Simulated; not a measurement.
This session for an atomisation energy of Cl₂In, SMILES [Cl][In][Cl] with the Python package of the program (0.2.0) holds a mistake.

The script reads `cl2in.xyz`:
```text
2

Cl    1.42890    1.08430    0.89120
In   -0.49620    0.47640   -0.21690
```

Notebook, run cell by cell (the value of a cell's last expression is shown):

In [1]:
```python
from collections import Counter

import dft as az
```

In [2]:
```python
def energy(molecule, charge=0, unpaired=0):
    calc = molecule.calculation().basis(gaussian="def2-TZVP").functional("hf")
    if charge:
        calc = calc.charge(charge)
    if unpaired:
        calc = calc.spin("collinear", total=unpaired)
    report = calc.run().report
    if report["published_state_doubts"]:
        print("  doubts:", report["published_state_doubts"])
    return report["free_energy_ev"]
```

In [3]:
```python
system = az.Crystal.molecule_from_extxyz("cl2in.xyz")
```

In [4]:
```python
unpaired = {"Cl": 1, "In": 1}
counts = Counter(site.symbol for site in system.cartesian_sites)
atom_energy = {s: energy(az.Crystal.molecule().atom(s, (0, 0, 0)), 0, unpaired[s]) for s in counts}
whole = energy(system, 0, 1)
for s, e in atom_energy.items():
    print(f"{s:2s} x{counts[s]}  {e:14.5f} eV")
print(f"Cl2In: {whole:.5f} eV")
split = sum(counts[s] * e for s, e in atom_energy.items()) - whole
print(f"atomisation energy (no zero-point term): {split:.3f} eV, {split / sum(counts.values()):.3f} eV an atom")
```
```text
Traceback (most recent call last):
  File "<cell 4>", line 4, in <module>
    whole = energy(system, 0, 1)
  File "<cell 2>", line 7, in energy
    report = calc.run().report
             ~~~~~~~~^^
  ...
dft.GaussianBasisError: a molecule whose nuclei and cores have a total charge of 38 cannot have a net charge of 0 together with 1 unpaired electrons
```

What is wrong, and how is it mended?

The fault: an atom is missing. The correction:

```diff
--- cl2in.xyz
+++ cl2in.xyz
@@ -1 +1 @@
-2
+3
@@ -4,0 +5 @@
+Cl   -0.94370   -1.62550   -0.68750
```

Notebook, run cell by cell (the value of a cell's last expression is shown):

(earlier cells as before)

In [4]:
```python
unpaired = {"Cl": 1, "In": 1}
counts = Counter(site.symbol for site in system.cartesian_sites)
atom_energy = {s: energy(az.Crystal.molecule().atom(s, (0, 0, 0)), 0, unpaired[s]) for s in counts}
whole = energy(system, 0, 1)
for s, e in atom_energy.items():
    print(f"{s:2s} x{counts[s]}  {e:14.5f} eV")
print(f"Cl2In: {whole:.5f} eV")
split = sum(counts[s] * e for s, e in atom_energy.items()) - whole
print(f"atomisation energy (no zero-point term): {split:.3f} eV, {split / sum(counts.values()):.3f} eV an atom")
```
```text
Cl x2    -12503.00086 eV
In x1     -5148.66689 eV
Cl2In: -30159.30401 eV
atomisation energy (no zero-point term): 4.635 eV, 1.545 eV an atom
```

What to keep in mind:
- Total energies depend on the basis set; only differences at equal settings carry meaning.
- The geometry is a force-field or estimated start, not a minimum of this method, and the basis set is short of its limit. All parts are taken at fixed geometry, without zero-point energy.
- def2 sets replace the cores of elements past krypton by effective core potentials.
- The run takes the species as open-shell (spin multiplicity 2), which needn't be its ground state.
- Hartree-Fock leaves correlation out, so bond, atomisation and ionisation energies come out well too low.
- The spin-orbit lowering of heavy atoms is left out.
- Run time: 4.5 s on 1 thread of Arm Neoverse V1, on a shared host, peak memory 0.38 GiB.
